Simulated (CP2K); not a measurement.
**C3H5FSe (SMILES C=C(F)C[SeH]): PM3**

Aim: the vertical singlet–triplet gap of C3H5FSe at PM3, from 2 runs. 

The calculation is run with CP2K 2026.2.

3 further runs of the same task are left out: 2 that didn't finish, 1 set aside as unsound or not needed.

**1. The structure to begin with**

C3H5FSe has 10 atoms, charge 0, and is taken as a singlet. As SMILES, `C=C(F)C[SeH]`. The shape comes from GFN2-xTB, which is rough for such elements, and wasn't checked as a minimum. This is one conformer, not always the lowest.

Bond lengths: C1–C2 1.320 Å, C2–F3 1.355 Å, C2–C4 1.479 Å, C4–Se5 1.996 Å, C1–H6 1.075 Å, C1–H7 1.073 Å, C4–H8 1.088 Å, C4–H9 1.091 Å, Se5–H10 1.446 Å. Some angles: C1–C2–F3 119.6°, C1–C2–C4 128.2°, F3–C2–C4 112.2°, C2–C4–Se5 110.6°, C2–C1–H6 121.2°, C2–C1–H7 120.8°, C2–C4–H8 111.6°, C2–C4–H9 111.3°, Se5–C4–H8 105.9°, Se5–C4–H9 106.6°.

**2. The energy at PM3**

Contents of molecule.xyz:

```xyz
10

C     -1.031920     0.652940     1.140110
C      0.052840     0.160380     0.571640
F      1.272410     0.616150     0.948650
C      0.142160    -0.853290    -0.502010
Se     0.618130     0.006040    -2.239720
H     -0.966240     1.400970     1.908940
H     -2.007430     0.312520     0.848960
H     -0.812510    -1.348340    -0.666280
H      0.923060    -1.585670    -0.291370
H      1.809500     0.638300    -1.718920
```

Contents of run.inp:

```
&FORCE_EVAL
  METHOD QUICKSTEP
  &DFT
    &QS
      METHOD PM3
      EPS_DEFAULT 1.0E-10
      &SE
        &COULOMB
          CUTOFF [angstrom] 50
          RC_RANGE [angstrom] 0
        &END COULOMB
        &EXCHANGE
          CUTOFF [angstrom] 50
          RC_RANGE [angstrom] 0
        &END EXCHANGE
      &END SE
    &END QS
    &POISSON
      PERIODIC NONE
      POISSON_SOLVER ANALYTIC
    &END POISSON
    &SCF
      SCF_GUESS ATOMIC
      EPS_SCF 1.0E-06
      MAX_SCF 80
      ADDED_MOS 2
      &DIAGONALIZATION
        ALGORITHM STANDARD
      &END DIAGONALIZATION
      &MIXING
        METHOD DIRECT_P_MIXING
        ALPHA 0.4
      &END MIXING
    &END SCF
    &PRINT
      &MOMENTS
        PERIODIC F
        REFERENCE COM
        MAX_MOMENT 1
      &END MOMENTS
      &MO ON
        ENERGIES T
        OCCUPATION_NUMBERS T
        NDIGITS 6
        &EACH
          QS_SCF 0
        &END EACH
        ADD_LAST NUMERIC
      &END MO
      &HIRSHFELD OFF
      &END HIRSHFELD
    &END PRINT
  &END DFT
  &SUBSYS
    &CELL
      ABC 15.8 15 16.1
      PERIODIC NONE
    &END CELL
    &TOPOLOGY
      COORD_FILE_NAME molecule.xyz
      COORD_FILE_FORMAT XYZ
      &CENTER_COORDINATES
      &END CENTER_COORDINATES
    &END TOPOLOGY
  &END SUBSYS
&END FORCE_EVAL

&GLOBAL
  PROJECT run
  RUN_TYPE ENERGY
  PRINT_LEVEL MEDIUM
&END GLOBAL
```

On the command line:

```
$ OMP_NUM_THREADS=1 cp2k.psmp run.inp > run.out
```

Log:

```text
CP2K| version string:                                       CP2K version 2026.2
 CP2K| Input file name                                                   run.inp

 GLOBAL| Basis set file name                                           BASIS_SET
 GLOBAL| Potential file name                                           POTENTIAL
 GLOBAL| Coordinate file name                                       molecule.xyz
 GLOBAL| Method name                                                        CP2K
 GLOBAL| Project name                                                        run
 GLOBAL| Run type                                                         ENERGY
 GLOBAL| FFT library                                                       FFTW3
 GLOBAL| Diagonalization library                                       ScaLAPACK
 GLOBAL| Global print level                                               MEDIUM
 GLOBAL| Total number of message passing processes                             1
 GLOBAL| Number of threads for this process                                    1
 GLOBAL| CPU model name                                                  UNKNOWN

 CELL| Volume [angstrom^3]:                                          3815.700000
 CELL| Vector a [angstrom]:      15.800     0.000     0.000   |a| =    15.800000
 CELL| Vector b [angstrom]:       0.000    15.000     0.000   |b| =    15.000000
 CELL| Vector c [angstrom]:       0.000     0.000    16.100   |c| =    16.100000
 CELL| Angle (b,c), alpha [degree]:                                    90.000000
 CELL| Angle (a,c), beta  [degree]:                                    90.000000
 CELL| Angle (a,b), gamma [degree]:                                    90.000000
 CELL| Numerically orthorhombic:                                             YES
 CELL| Periodicity                                                          NONE

 GENERATE|  Preliminary Number of Bonds generated:                             0
 GENERATE|  Achieved consistency in connectivity generation.

                                   2008 - 2015

 SEMIEMPIRICAL|                             Coulomb Integral cutoff/taper values
 SEMIEMPIRICAL| Cutoff [a.u.]                                             94.486
 SEMIEMPIRICAL| Taper  [a.u.]                                             94.486
 SEMIEMPIRICAL| Range  [a.u.]                                              0.000

 SEMIEMPIRICAL|                            Exchange Integral cutoff/taper values
 SEMIEMPIRICAL| Cutoff [a.u.]                                             94.486
 SEMIEMPIRICAL| Taper  [a.u.]                                             94.486
 SEMIEMPIRICAL| Range  [a.u.]                                              0.000

 ATOMIC KIND INFORMATION

  1. Atomic kind: C                                     Number of atoms:       3

     Orbital Basis Set                                             Carbon_STO-6G

       Number of orbital shell sets:                                           2
       Number of orbital shells:                                               2
       Number of primitive Cartesian functions:                               12
       Number of Cartesian basis functions:                                    4
       Number of spherical basis functions:                                    4
       Norm type:                                                              2

     AE Potential information for                                         Carbon
       Gaussian exponent of the core charge distribution:               3.373250
       Electronic configuration (s p d ...):                       2   2   0   0

  2. Atomic kind: F                                     Number of atoms:       1

     Orbital Basis Set                                           Fluorine_STO-6G

       Number of orbital shell sets:                                           2
       Number of orbital shells:                                               2
       Number of primitive Cartesian functions:                               12
       Number of Cartesian basis functions:                                    4
       Number of spherical basis functions:                                    4
       Norm type:                                                              2

     AE Potential information for                                       Fluorine
       Gaussian exponent of the core charge distribution:               3.858025
       Electronic configuration (s p d ...):                       2   5   0   0

  3. Atomic kind: Se                                    Number of atoms:       1

     Orbital Basis Set                                           Selenium_STO-6G

       Number of orbital shell sets:                                           2
       Number of orbital shells:                                               2
       Number of primitive Cartesian functions:                               12
       Number of Cartesian basis functions:                                    4
       Number of spherical basis functions:                                    4
       Norm type:                                                              2

     AE Potential information for                                       Selenium
       Gaussian exponent of the core charge distribution:               1.486326
       Electronic configuration (s p d ...):                       2   4   0   0

  4. Atomic kind: H                                     Number of atoms:       5

     Orbital Basis Set                                           Hydrogen_STO-6G

       Number of orbital shell sets:                                           1
       Number of orbital shells:                                               1
       Number of primitive Cartesian functions:                                6
       Number of Cartesian basis functions:                                    1
       Number of spherical basis functions:                                    1
       Norm type:                                                              2

     AE Potential information for                                       Hydrogen
       Gaussian exponent of the core charge distribution:              12.500000
       Electronic configuration (s p d ...):                       1   0   0   0

 MOLECULE KIND INFORMATION

 All atoms are their own molecule, skipping detailed information

 TOTAL NUMBERS AND MAXIMUM NUMBERS

  Total number of            - Atomic kinds:                                   4
                             - Atoms:                                         10
                             - Shell sets:                                    15
                             - Shells:                                        15
                             - Primitive Cartesian functions:                 90
                             - Cartesian basis functions:                     25
                             - Spherical basis functions:                     25

  Maximum angular momentum of the orbital basis functions:                     1

 MODULE QUICKSTEP: ATOMIC COORDINATES IN ANGSTROM

   Atom Kind Element         X             Y             Z       Z(eff)     Mass
      1    1 C     6      6.967045      8.245290      9.355500   4.0000  12.0107
      2    1 C     6      8.051805      7.752730      8.787030   4.0000  12.0107
      3    2 F     9      9.271375      8.208500      9.164040   7.0000  18.9984
      4    1 C     6      8.141125      6.739060      7.713380   4.0000  12.0107
      5    3 Se   34      8.617095      7.598390      5.975670   6.0000  78.9600
      6    4 H     1      7.032725      8.993320     10.124330   1.0000   1.0079
      7    4 H     1      5.991535      7.904870      9.064350   1.0000   1.0079
      8    4 H     1      7.186455      6.244010      7.549110   1.0000   1.0079
      9    4 H     1      8.922025      6.006680      7.924020   1.0000   1.0079
     10    4 H     1      9.808465      8.230650      6.496470   1.0000   1.0079

 SCF PARAMETERS         Density guess:                                    ATOMIC
                        --------------------------------------------------------
                        max_scf:                                              80
                        max_scf_history:                                       0
                        max_diis:                                              4
                        --------------------------------------------------------
                        eps_scf:                                        1.00E-06
                        eps_scf_history:                                0.00E+00
                        eps_diis:                                       1.00E-01
                        eps_eigval:                                     1.00E-05
                        --------------------------------------------------------
                        level_shift [a.u.]:                             0.000000
                        added MOs                                         2    0
                        --------------------------------------------------------
                        Mixing method:                           DIRECT_P_MIXING
                        --------------------------------------------------------
                        No outer SCF

 PW_GRID| Information for grid number                                          1
 PW_GRID| Cutoff [a.u.]                                                      1.0
 PW_GRID| spherical cutoff:                                                   NO
 PW_GRID|   Bounds   1             -7       7                Points:          15
 PW_GRID|   Bounds   2             -7       7                Points:          15
 PW_GRID|   Bounds   3             -7       7                Points:          15
 PW_GRID| Volume element (a.u.^3)   7.630         Volume (a.u.^3)     25749.6203
 PW_GRID| Grid span                                                    FULLSPACE

 POISSON| Solver                                                        ANALYTIC
 POISSON| Periodicity                                                       NONE

 Extrapolation method: initial_guess

 Number of electrons:                                                         30
 Number of occupied orbitals:                                                 15
 Number of molecular orbitals:                                                17

 Number of orbital functions:                                                 25
 Number of independent orbital functions:                                     25

 SCF WAVEFUNCTION OPTIMIZATION

  Step     Update method      Time    Convergence         Total energy    Change
  ------------------------------------------------------------------------------
     1 P_Mix/Diag. 0.40E+00    0.0     0.75316477       -32.9626010916 -3.30E+01
     2 P_Mix/Diag. 0.40E+00    0.0     0.48158472       -34.9804263131 -2.02E+00
     3 P_Mix/Diag. 0.40E+00    0.0     0.29784679       -36.4848094576 -1.50E+00
     4 P_Mix/Diag. 0.40E+00    0.0     0.18191082       -37.5026426395 -1.02E+00
     5 P_Mix/Diag. 0.40E+00    0.0     0.11907708       -38.1582091282 -6.56E-01
     6 P_Mix/Diag. 0.40E+00    0.0     0.08907606       -38.5691295261 -4.11E-01
     7 DIIS/Diag.  0.79E-02    0.0     0.09350798       -38.8226735775 -2.54E-01
     8 DIIS/Diag.  0.86E-03    0.0     0.00074900       -39.2155869797 -3.93E-01
     9 DIIS/Diag.  0.10E-02    0.0     0.00632116       -39.2155858796  1.10E-06
    10 DIIS/Diag.  0.22E-02    0.0     0.00363133       -39.2155750410  1.08E-05
    11 DIIS/Diag.  0.10E-03    0.0     0.00031290       -39.2155926617 -1.76E-05
    12 DIIS/Diag.  0.17E-04    0.0     0.00006354       -39.2155928072 -1.46E-07
    13 DIIS/Diag.  0.68E-05    0.0     0.00003515       -39.2155928202 -1.30E-08
    14 DIIS/Diag.  0.18E-05    0.0     0.00000628       -39.2155928221 -1.95E-09
    15 DIIS/Diag.  0.68E-06    0.0     0.00000335       -39.2155928223 -1.08E-10
    16 DIIS/Diag.  0.24E-06    0.0     0.00000109       -39.2155928223 -1.41E-11
    17 DIIS/Diag.  0.81E-07    0.0     0.00000016       -39.2155928223 -1.24E-12

  *** SCF run converged in    17 steps ***

  Core-core repulsion energy [eV]:                           2080.57032682438694
  Core Hamiltonian energy [eV]:                             -1722.52067563415312
  Two-electron integral energy [eV]:                        -2850.32040127887967
  Electronic energy [eV]:                                   -3147.68087627359273

  Total energy [eV]:                                        -1067.11054944920602

  Atomic reference energy [eV]:                              1066.05041049719694
  Heat of formation [kcal/mol]:                               -24.44738694822628

 MO| EIGENVALUES AND OCCUPATION NUMBERS
 MO|
 MO|  Index      Eigenvalue [a.u.]        Eigenvalue [eV]             Occupation
 MO|      1              -1.328839             -36.159551               2.000000
 MO|      2              -1.030417             -28.039074               2.000000
 MO|      3              -0.900448             -24.502438               2.000000
 MO|      4              -0.710263             -19.327242               2.000000
 MO|      5              -0.694760             -18.905381               2.000000
 MO|      6              -0.667147             -18.153993               2.000000
 MO|      7              -0.653741             -17.789190               2.000000
 MO|      8              -0.635222             -17.285272               2.000000
 MO|      9              -0.555357             -15.112025               2.000000
 MO|     10              -0.544034             -14.803921               2.000000
 MO|     11              -0.517048             -14.069582               2.000000
 MO|     12              -0.494869             -13.466060               2.000000
 MO|     13              -0.429265             -11.680894               2.000000
 MO|     14              -0.382223             -10.400830               2.000000
 MO|     15              -0.350864              -9.547488               2.000000
 MO|     16              -0.040354              -1.098081               0.000000
 MO|     17              -0.000425              -0.011559               0.000000
 MO| Sum:                                                              30.000000
 MO| E(Fermi):           -0.350864 a.u.         -9.547488 eV
 MO| Band gap:            0.310510 a.u.          8.449407 eV

 POPULATION ANALYSIS

  # Atom   Element   Kind        Atomic population                    Net charge
       1      C         1                 4.163723                     -0.163723
       2      C         1                 3.984074                      0.015926
       4      C         1                 4.148629                     -0.148629
       3      F         2                 7.110502                     -0.110502
       5      Se        3                 5.997005                      0.002995
       6      H         4                 0.891379                      0.108621
       7      H         4                 0.896492                      0.103508
       8      H         4                 0.896203                      0.103797
       9      H         4                 0.895020                      0.104980
      10      H         4                 1.016974                     -0.016974
 # Total charge                          30.000000                     -0.000000

 SE_DIPOLE| Dipole type                                             non-periodic
 SE_DIPOLE| Moment [a.u.]           0.38145679       0.30478122      -0.44475900
 SE_DIPOLE| Moment [Debye]          0.96956635       0.77467650      -1.13046451
 SE_DIPOLE| Derivative [a.u.]       0.00000000       0.00000000       0.00000000

 ENERGY| Total FORCE_EVAL ( QS ) energy [hartree]            -39.215592822270118

 MEMORY| Estimated peak process memory [MiB]                                 138

 -------------------------------------------------------------------------------
 ----                             MULTIGRID INFO                            ----
 -------------------------------------------------------------------------------
 total grid count     :          1806              cutoff [a.u.]            1.00

 -------------------------------------------------------------------------------
 -                                                                             -
 -                                T I M I N G                                  -
 -                                                                             -
 -------------------------------------------------------------------------------
 SUBROUTINE                       CALLS  ASD         SELF TIME        TOTAL TIME
                                MAXIMUM       AVERAGE  MAXIMUM  AVERAGE  MAXIMUM
 CP2K                                 1  1.0    0.002    0.002    0.027    0.027
 qs_energies                          1  2.0    0.000    0.000    0.020    0.020
 scf_env_do_scf                       1  3.0    0.000    0.000    0.019    0.019
 scf_env_do_scf_inner_loop           17  4.0    0.001    0.001    0.019    0.019
 qs_scf_new_mos                      17  5.0    0.000    0.000    0.013    0.013
 calculate_dm_sparse                 17  6.0    0.000    0.000    0.008    0.008
 cp_dbcsr_plus_fm_fm_t               17  7.0    0.000    0.000    0.008    0.008
 dbcsr_multiply_generic              17  8.0    0.000    0.000    0.006    0.006
 qs_ks_update_qs_env                 17  5.0    0.000    0.000    0.004    0.004
 rebuild_ks_matrix                   17  6.0    0.000    0.000    0.004    0.004
 build_se_fock_matrix                17  7.0    0.000    0.000    0.004    0.004
 make_m2s                            34  9.0    0.000    0.000    0.003    0.003
 build_fock_matrix_coulomb           17  8.0    0.001    0.001    0.003    0.003
 qs_init_subsys                       1  2.0    0.000    0.000    0.003    0.003
 dbcsr_finalize                     302 10.2    0.001    0.001    0.002    0.002
 -------------------------------------------------------------------------------

 -------------------------------------------------------------------------------
```

It took 0.22 s on 1 thread of Arm Neoverse V2, shared host.

(Continued in part 2 of 2.)
